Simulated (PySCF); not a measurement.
**[Ce(C6H6)2]3+: forces at shaken geometries**

Aim: move all atoms of relaxed [Ce(C6H6)2]3+ at random and read energies and forces. It is a constructed species; whether it can be made isn't addressed.

Program: PySCF 2.14.0. Level of theory: TPSS, Ce lcecp-1-SVP with ECP47, C def2-SVP, H def2-SVP; scalar-relativistic core potentials, no spin–orbit coupling. These are calculated values, not measurements.

4 further runs of the same task are left out: 2 for a known fault of the program, 2 that didn't finish. Runs told in other sessions of the task aren't counted.

### 1 Starting geometry

25 atoms, charge 3, spin multiplicity 1.

Bond lengths: Ce1–C2 2.950 Å, Ce1–C3 2.924 Å, Ce1–C4 2.912 Å, Ce1–C5 2.915 Å, Ce1–C6 2.940 Å, Ce1–C7 2.958 Å, Ce1–C14 2.956 Å, Ce1–C15 2.954 Å, Ce1–C16 2.930 Å, Ce1–C17 2.912 Å, Ce1–C18 2.911 Å, Ce1–C19 2.934 Å, C2–C3 1.421 Å, C2–C7 1.419 Å, C2–H8 1.099 Å, C3–C4 1.420 Å, C3–H9 1.099 Å, C4–C5 1.421 Å and more. Angles: C2–Ce1–C3 28.0°, C2–Ce1–C4 49.6°, C2–Ce1–C5 57.9°, C2–Ce1–C6 49.3°, C2–Ce1–C7 27.8°, C2–Ce1–C14 147.7°, C2–Ce1–C15 175.1°, C2–Ce1–C16 152.5°, C2–Ce1–C17 128.6°, C2–Ce1–C18 118.0°, C2–Ce1–C19 125.7°, C3–Ce1–C4 28.2°, C3–Ce1–C5 49.8°, C3–Ce1–C6 57.9°, C3–Ce1–C7 49.4°, C3–Ce1–C14 133.7°, C3–Ce1–C15 148.9°, C3–Ce1–C16 127.5° and more.

As a file:

```
atom    x (Å)    y (Å)    z (Å)
 Ce1   0.6627  -0.4883   0.0000
  C2   1.2032   0.4863   2.7312
  C3   0.2970   1.4295   2.1770
  C4  -1.0196   1.0294   1.8285
  C5  -1.4273  -0.3172   2.0247
  C6  -0.5205  -1.2592   2.5782
  C7   0.7947  -0.8580   2.9318
  H8   2.2042   0.8091   3.0510
  H9   0.5965   2.4820   2.0768
 H10  -1.7419   1.7750   1.4714
 H11  -2.4627  -0.6154   1.8112
 H12  -0.8528  -2.2874   2.7807
 H13   1.4779  -1.5744   3.4094
 C14   1.1735  -0.2147  -2.8986
 C15   0.1894  -1.2335  -2.8192
 C16  -1.0989  -0.9379  -2.2979
 C17  -1.4038   0.3771  -1.8603
 C18  -0.4174   1.3972  -1.9376
 C19   0.8695   1.1009  -2.4578
 H20   2.1523  -0.4304  -3.3497
 H21   0.4070  -2.2387  -3.2073
 H22  -1.8767  -1.7143  -2.2893
 H23  -2.4209   0.6200  -1.5253
 H24  -0.6702   2.4293  -1.6594
 H25   1.6145   1.9014  -2.5692
```

Formal oxidation states: Ce +3. Each metal's 1 4f electrons lie in its core potential, so multiplicities, spins and levels count the valence alone. An earlier session relaxed this geometry at TPSS, Ce lcecp-1-SVP with ECP47, C def2-SVP, H def2-SVP (singlet, point group C1).

Its energy there is -495.500012 Eh.

### 2 Atoms moved at random, σ = 0.1 Å

File run.py (the lines that set the calculation):

```python
mol = gto.M(atom='''
Ce     0.67533    -0.46483     0.06615
C      1.23786     0.39611     2.71639
C      0.36775     1.28021     2.35325
C     -1.06217     0.98213     1.88302
C     -1.30128    -0.24978     2.05940
C     -0.47551    -1.29275     2.74767
C      0.48063    -1.01793     2.80427
H      2.06945     0.87023     3.05864
H      0.48334     2.35112     1.91995
H     -1.65987     1.85958     1.55676
H     -2.52376    -0.52321     1.73707
H     -0.74707    -2.27379     2.92961
H      1.70781    -1.62510     3.38257
C      1.19022    -0.29770    -2.83020
C      0.33716    -1.20845    -2.85533
C     -1.15981    -0.91015    -2.11461
C     -1.53887     0.53306    -2.10336
C     -0.44145     1.57308    -2.10724
C      0.92225     1.04867    -2.45657
H      2.05543    -0.38619    -3.40466
H      0.33402    -2.29113    -3.42449
H     -1.85723    -1.67193    -2.34359
H     -2.46333     0.79671    -1.41994
H     -0.59275     2.32857    -1.64423
H      1.69145     1.86109    -2.51051''',
    basis={'Ce': 'lcecp-1-SVP', 'C': 'def2-SVP', 'H': 'def2-SVP'},
    ecp={'Ce': 'lcecp-1-SVP'},
    charge=3, spin=0)
mf = dft.RKS(mol, xc='TPSS')
mf.grids.atom_grid = (50, 194)  # f atoms: unpruned, at least (60, 302)
mf = mf.density_fit()  # fitting sets: Ce AutoAux, C def2-universal-JKFIT, H def2-universal-JKFIT
mf.conv_tol = 1e-08; mf.max_cycle = 55
mf.kernel(dm0)  # dm0: the density of the relaxed state
```

Launch:

```sh
$ OMP_NUM_THREADS=8 python run.py
```

Output:

```text
init E= -494.243038656592
  HOMO = -0.856675484654003  LUMO = -0.772706128458957  gap/eV = 2.28492
cycle= 1 E= -494.628057968016  delta_E= -0.385  |g|= 0.859  |ddm|= 3.72
  HOMO = -0.570511330588435  LUMO = -0.556558258145055  gap/eV = 0.37968
cycle= 2 E= -492.691048859238  delta_E= 1.94  |g|= 2.25  |ddm|= 4.53
  HOMO = -0.619068818543203  LUMO = -0.5523672750302  gap/eV = 1.81504
cycle= 3 E= -494.754574143885  delta_E= -2.06  |g|= 0.509  |ddm|= 3.72
  HOMO = -0.683155298852435  LUMO = -0.598173709464898  gap/eV = 2.31247
cycle= 4 E= -494.838152742592  delta_E= -0.0836  |g|= 0.166  |ddm|= 1.29
  HOMO = -0.673743151002244  LUMO = -0.603923823052094  gap/eV = 1.89988
cycle= 5 E= -494.839830328953  delta_E= -0.00168  |g|= 0.151  |ddm|= 0.462
  HOMO = -0.66927457329847  LUMO = -0.602429180714152  gap/eV = 1.81896
cycle= 6 E= -494.84616881296  delta_E= -0.00634  |g|= 0.0346  |ddm|= 0.247
  HOMO = -0.671222294250533  LUMO = -0.600799706789923  gap/eV = 1.91630
cycle= 7 E= -494.846401538555  delta_E= -0.000233  |g|= 0.0223  |ddm|= 0.0784
  HOMO = -0.671419081799439  LUMO = -0.601115936999886  gap/eV = 1.91305
cycle= 8 E= -494.846545554178  delta_E= -0.000144  |g|= 0.0057  |ddm|= 0.0356
  HOMO = -0.671235625161678  LUMO = -0.601095886301509  gap/eV = 1.90860
cycle= 9 E= -494.846554868335  delta_E= -9.31e-06  |g|= 0.00206  |ddm|= 0.0117
  HOMO = -0.671245721326846  LUMO = -0.601114379902555  gap/eV = 1.90837
cycle= 10 E= -494.84655592777  delta_E= -1.06e-06  |g|= 0.000808  |ddm|= 0.00355
  HOMO = -0.671219294400037  LUMO = -0.601117381671822  gap/eV = 1.90757
cycle= 11 E= -494.846556101259  delta_E= -1.73e-07  |g|= 0.000308  |ddm|= 0.00147
  HOMO = -0.671231356364169  LUMO = -0.601116764990291  gap/eV = 1.90792
cycle= 12 E= -494.846556126674  delta_E= -2.54e-08  |g|= 0.00012  |ddm|= 0.000505
  HOMO = -0.671227299418858  LUMO = -0.601119801208906  gap/eV = 1.90772
cycle= 13 E= -494.846556130704  delta_E= -4.03e-09  |g|= 3.41e-05  |ddm|= 0.000212
  HOMO = -0.67122515131484  LUMO = -0.601119426734657  gap/eV = 1.90767
Extra cycle  E= -494.846556129518  delta_E= 1.19e-09  |g|= 7.24e-05  |ddm|= 0.000156
converged SCF energy = -494.846556129518
```

Run time: 27 s. Hardware: 8 threads of Arm Neoverse V2, shared host.

Result: E = -494.846556 Eh (+17.781 eV from the relaxed state), HOMO -18.26 eV, LUMO -16.36 eV, Mulliken charge on Ce1 +1.44 e, largest force component 62.964 eV/Å. 

```
atom       Fx       Fy  Fz (eV/Å)
 Ce1   -0.165   -0.116     -0.681
  C2   -3.578   -4.028     -0.641
  C3   -5.042    6.829     -4.898
  C4    4.721    5.563      0.727
  C5   -9.658   -7.408     -0.378
  C6  -51.895  -12.584     -5.825
  C7   62.964   15.587      7.799
  H8    4.033   -0.139      1.397
  H9    1.112   -0.957      2.003
 H10   -0.156   -0.797     -0.065
 H11    3.334    0.040      0.997
 H12   -2.138   -2.276      0.538
 H13   -3.885    0.329     -1.506
 C14    4.761    6.619     -0.577
 C15  -10.739   -8.568      0.802
 C16    3.874    3.519     -3.420
 C17    1.318   -1.111      3.947
 C18    3.321  -14.945     -5.810
 C19   -2.775    3.488      1.320
 H20    2.380   -0.490     -0.860
 H21    0.546    2.553      1.561
 H22   -1.300   -1.261      0.480
 H23    0.953   -0.273     -2.182
 H24   -1.941   11.199      5.243
 H25   -0.045   -0.774      0.026
```

### 3 Atoms moved at random, σ = 0.1 Å

File run.py (the lines that set the calculation):

```python
mol = gto.M(atom='''
Ce     0.56471    -0.35523    -0.02625
C      1.23433     0.33552     2.80531
C      0.35428     1.34303     2.20681
C     -0.92632     0.91448     1.91088
C     -1.50900    -0.48164     1.87609
C     -0.48104    -1.32808     2.63036
C      0.79308    -0.68524     2.84572
H      2.30427     0.99713     3.05871
H      0.51580     2.52101     2.02318
H     -1.65086     1.75796     1.50316
H     -2.40273    -0.60726     1.88837
H     -0.87516    -2.32787     2.85968
H      1.54849    -1.60479     3.39507
C      1.29225    -0.28607    -2.90346
C      0.18201    -1.29191    -2.63760
C     -1.05497    -0.86161    -2.23371
C     -1.34810     0.49442    -1.78049
C     -0.62293     1.29352    -2.04249
C      0.80671     1.26418    -2.56171
H      2.23111    -0.35265    -3.46259
H      0.23791    -2.31662    -3.28989
H     -1.84718    -1.61223    -2.23100
H     -2.37444     0.57719    -1.56552
H     -0.75880     2.34334    -1.64282
H      1.51617     1.93705    -2.62581''',
    basis={'Ce': 'lcecp-1-SVP', 'C': 'def2-SVP', 'H': 'def2-SVP'},
    ecp={'Ce': 'lcecp-1-SVP'},
    charge=3, spin=0)
mf = dft.RKS(mol, xc='TPSS')
mf.grids.atom_grid = (50, 194)  # f atoms: unpruned, at least (60, 302)
mf = mf.density_fit()  # fitting sets: Ce AutoAux, C def2-universal-JKFIT, H def2-universal-JKFIT
mf.conv_tol = 1e-08; mf.max_cycle = 55
mf.kernel(dm0)  # dm0: the density of the relaxed state
```

Launch:

```sh
$ OMP_NUM_THREADS=8 python run.py
```

Output:

```text
init E= -494.623627740287
  HOMO = -0.82273613499777  LUMO = -0.730071707870833  gap/eV = 2.52153
cycle= 1 E= -494.917480812526  delta_E= -0.294  |g|= 0.55  |ddm|= 3.14
  HOMO = -0.607491217522369  LUMO = -0.573936900833956  gap/eV = 0.91306
cycle= 2 E= -494.635475513101  delta_E= 0.282  |g|= 1.11  |ddm|= 2.65
  HOMO = -0.677971850190474  LUMO = -0.586749486417289  gap/eV = 2.48229
cycle= 3 E= -494.992901442696  delta_E= -0.357  |g|= 0.244  |ddm|= 1.75
  HOMO = -0.685054653939833  LUMO = -0.597459583744197  gap/eV = 2.38358
cycle= 4 E= -495.008182221078  delta_E= -0.0153  |g|= 0.0864  |ddm|= 0.49
  HOMO = -0.687223039267048  LUMO = -0.599066294597412  gap/eV = 2.39887
cycle= 5 E= -495.009954295702  delta_E= -0.00177  |g|= 0.0371  |ddm|= 0.178
  HOMO = -0.687547340844768  LUMO = -0.597661647706683  gap/eV = 2.44591
cycle= 6 E= -495.010282268077  delta_E= -0.000328  |g|= 0.0171  |ddm|= 0.0733
  HOMO = -0.687187819577014  LUMO = -0.597625712978493  gap/eV = 2.43711
cycle= 7 E= -495.010360581072  delta_E= -7.83e-05  |g|= 0.00664  |ddm|= 0.0301
  HOMO = -0.687100237658555  LUMO = -0.597777613756692  gap/eV = 2.43059
cycle= 8 E= -495.010372127794  delta_E= -1.15e-05  |g|= 0.0024  |ddm|= 0.0123
  HOMO = -0.687127246716139  LUMO = -0.597824669489619  gap/eV = 2.43005
cycle= 9 E= -495.010373848672  delta_E= -1.72e-06  |g|= 0.000521  |ddm|= 0.00407
  HOMO = -0.68714919262276  LUMO = -0.597813512213799  gap/eV = 2.43095
cycle= 10 E= -495.01037392192  delta_E= -7.32e-08  |g|= 0.000201  |ddm|= 0.000953
  HOMO = -0.687143917374804  LUMO = -0.597810146847088  gap/eV = 2.43090
cycle= 11 E= -495.010373932107  delta_E= -1.02e-08  |g|= 7.98e-05  |ddm|= 0.000354
  HOMO = -0.687144535318  LUMO = -0.597809316664229  gap/eV = 2.43094
cycle= 12 E= -495.010373933612  delta_E= -1.51e-09  |g|= 3.35e-05  |ddm|= 0.000135
  HOMO = -0.687143339215641  LUMO = -0.597811460619373  gap/eV = 2.43084
Extra cycle  E= -495.010373931826  delta_E= 1.79e-09  |g|= 8.26e-05  |ddm|= 0.000166
converged SCF energy = -495.010373931826
```

Run time: 26 s. Hardware: 8 threads of Arm Neoverse V2, shared host.

It gives: E = -495.010374 Eh (+13.324 eV from the relaxed state), HOMO -18.70 eV, LUMO -16.27 eV, Mulliken charge on Ce1 +1.35 e, largest force component 31.243 eV/Å. 

```
atom       Fx       Fy  Fz (eV/Å)
 Ce1    1.109   -0.407      0.268
  C2   12.191   29.660     -2.345
  C3   -0.462    2.443     -0.327
  C4   -4.455    1.079     -2.639
  C5   16.621    3.015      4.070
  C6   -3.985    2.534     -3.215
  C7   -6.568  -31.243      4.805
  H8   -2.366   -2.973     -0.108
  H9    0.217   -2.576      0.816
 H10    1.144   -1.519      0.881
 H11  -12.009   -2.103     -0.607
 H12    1.067   -0.311      0.489
 H13   -1.841    2.316     -1.326
 C14   -4.289    4.259      1.502
 C15    3.105   -0.631     -4.451
 C16   -1.025   -0.751      0.934
 C17  -17.192  -22.423      3.705
 C18   21.721   24.645     -4.740
 C19   -4.370  -11.042      0.411
 H20    0.268   -0.760      0.186
 H21    0.166    1.884      2.081
 H22   -0.351   -0.108      0.040
 H23   -1.644    0.731      1.033
 H24   -0.554   -0.336     -0.958
 H25    3.502    4.617     -0.504
```

### 4 Atoms moved at random, σ = 0.1 Å

File run.py (the lines that set the calculation):

```python
mol = gto.M(atom='''
Ce     0.71753    -0.43336    -0.08236
C      0.98362     0.40547     2.67190
C      0.22835     1.45118     2.18176
C     -0.95170     1.05003     1.81636
C     -1.24168    -0.32918     2.07701
C     -0.55244    -1.29725     2.50074
C      0.64259    -0.74988     2.99687
H      2.19644     0.81783     3.23959
H      0.70162     2.45181     2.00350
H     -1.83180     1.80353     1.38591
H     -2.56404    -0.68128     1.84741
H     -0.69038    -2.14248     2.79769
H      1.35732    -1.68469     3.34546
C      1.12498    -0.13849    -3.07566
C      0.15105    -1.19289    -2.85434
C     -1.02266    -1.04623    -2.17342
C     -1.27976     0.28510    -2.02221
C     -0.39230     1.60622    -1.86424
C      0.89422     1.07859    -2.54827
H      2.27555    -0.61557    -3.32006
H      0.43888    -2.25200    -3.02928
H     -2.00261    -1.66065    -2.38830
H     -2.38616     0.75314    -1.38220
H     -0.61064     2.33262    -1.60878
H      1.54360     1.85603    -2.51507''',
    basis={'Ce': 'lcecp-1-SVP', 'C': 'def2-SVP', 'H': 'def2-SVP'},
    ecp={'Ce': 'lcecp-1-SVP'},
    charge=3, spin=0)
mf = dft.RKS(mol, xc='TPSS')
mf.grids.atom_grid = (50, 194)  # f atoms: unpruned, at least (60, 302)
mf = mf.density_fit()  # fitting sets: Ce AutoAux, C def2-universal-JKFIT, H def2-universal-JKFIT
mf.conv_tol = 1e-08; mf.max_cycle = 55
mf.kernel(dm0)  # dm0: the density of the relaxed state
```

Launch:

```sh
$ OMP_NUM_THREADS=8 python run.py
```

Output:

```text
init E= -494.346726258036
  HOMO = -0.875648621260997  LUMO = -0.75078628173274  gap/eV = 3.39768
cycle= 1 E= -494.838816603775  delta_E= -0.492  |g|= 0.733  |ddm|= 3.08
  HOMO = -0.6042189056593  LUMO = -0.582651948623226  gap/eV = 0.58687
cycle= 2 E= -494.238789952363  delta_E=  0.6  |g|= 1.54  |ddm|= 3.44
  HOMO = -0.666611019772644  LUMO = -0.587790380668533  gap/eV = 2.14482
cycle= 3 E= -494.980610688785  delta_E= -0.742  |g|= 0.273  |ddm|= 2.45
  HOMO = -0.678001936978804  LUMO = -0.595326218625336  gap/eV = 2.24972
cycle= 4 E= -494.99415823238  delta_E= -0.0135  |g|= 0.171  |ddm|= 0.616
  HOMO = -0.679537576380655  LUMO = -0.597420045868239  gap/eV = 2.23453
cycle= 5 E= -495.001990241696  delta_E= -0.00783  |g|= 0.0629  |ddm|= 0.336
  HOMO = -0.680159167697525  LUMO = -0.595302227395625  gap/eV = 2.30907
cycle= 6 E= -495.003069270596  delta_E= -0.00108  |g|= 0.0209  |ddm|= 0.11
  HOMO = -0.67942393625685  LUMO = -0.595515434122102  gap/eV = 2.28327
cycle= 7 E= -495.003188342322  delta_E= -0.000119  |g|= 0.00614  |ddm|= 0.04
  HOMO = -0.679280156850657  LUMO = -0.595744855598536  gap/eV = 2.27311
cycle= 8 E= -495.003198950445  delta_E= -1.06e-05  |g|= 0.00151  |ddm|= 0.0117
  HOMO = -0.679300562255277  LUMO = -0.595672233023797  gap/eV = 2.27564
cycle= 9 E= -495.003199618481  delta_E= -6.68e-07  |g|= 0.000385  |ddm|= 0.00264
  HOMO = -0.679301400124887  LUMO = -0.595667280295089  gap/eV = 2.27580
cycle= 10 E= -495.003199653938  delta_E= -3.55e-08  |g|= 0.000174  |ddm|= 0.000865
  HOMO = -0.679296941989312  LUMO = -0.595668937590794  gap/eV = 2.27563
cycle= 11 E= -495.003199662025  delta_E= -8.09e-09  |g|= 5.34e-05  |ddm|= 0.00032
  HOMO = -0.679302385864897  LUMO = -0.595673167238415  gap/eV = 2.27567
Extra cycle  E= -495.003199659286  delta_E= 2.74e-09  |g|= 0.000109  |ddm|= 0.000274
converged SCF energy = -495.003199659286
```

Wall time 25 s (8 threads of Arm Neoverse V2, shared host).

Read off: E = -495.003200 Eh (+13.519 eV from the relaxed state), HOMO -18.48 eV, LUMO -16.21 eV, Mulliken charge on Ce1 +1.39 e, largest force component 32.212 eV/Å. 

```
atom       Fx       Fy  Fz (eV/Å)
 Ce1   -0.055    0.162      0.784
  C2   10.268    9.426      2.452
  C3    4.350    3.085     -0.336
  C4   -7.416    0.484     -2.583
  C5  -12.795    3.382     -5.056
  C6    6.224    6.315      0.485
  C7    1.645  -12.319      1.698
  H8   -3.444   -1.236     -1.981
  H9   -0.607   -0.465      0.410
 H10    2.155   -2.041      1.175
 H11    3.843    1.296      0.403
 H12   -3.016  -10.919      2.775
 H13   -1.041    2.911      0.033
 C14    2.708   -5.306      0.284
 C15    3.458   -2.367     -0.819
 C16   -3.555    0.191     -2.162
 C17   -4.857    9.397      6.411
 C18    8.428  -32.212    -11.934
 C19   -4.096    4.085      2.647
 H20   -3.130    1.981     -0.065
 H21    0.201    0.416     -0.756
 H22    1.935    0.124      1.074
 H23    2.557   -2.226     -2.442
 H24   -7.106   23.534      8.112
 H25    3.345    2.301     -0.608
```

### 5 Results

| σ (Å) | energy rise (eV) | harmonic estimate −½ F·u (eV) | largest force component (eV/Å) |
| --- | --- | --- | --- |
| 0.1 | 17.781 | 20.700 | 62.96 |
| 0.1 | 13.324 | 14.822 | 31.24 |
| 0.1 | 13.519 | 14.073 | 32.21 |

Every displacement raises the energy. The largest moves cost over 1 eV, far outside the harmonic range, so agreement there can come from errors that cancel between squeezed and stretched bonds. The bases are small and lack diffuse functions. Spin–orbit coupling is left out. The core potential fixes the 4f count, so no charge can pass from the ligands into that shell.
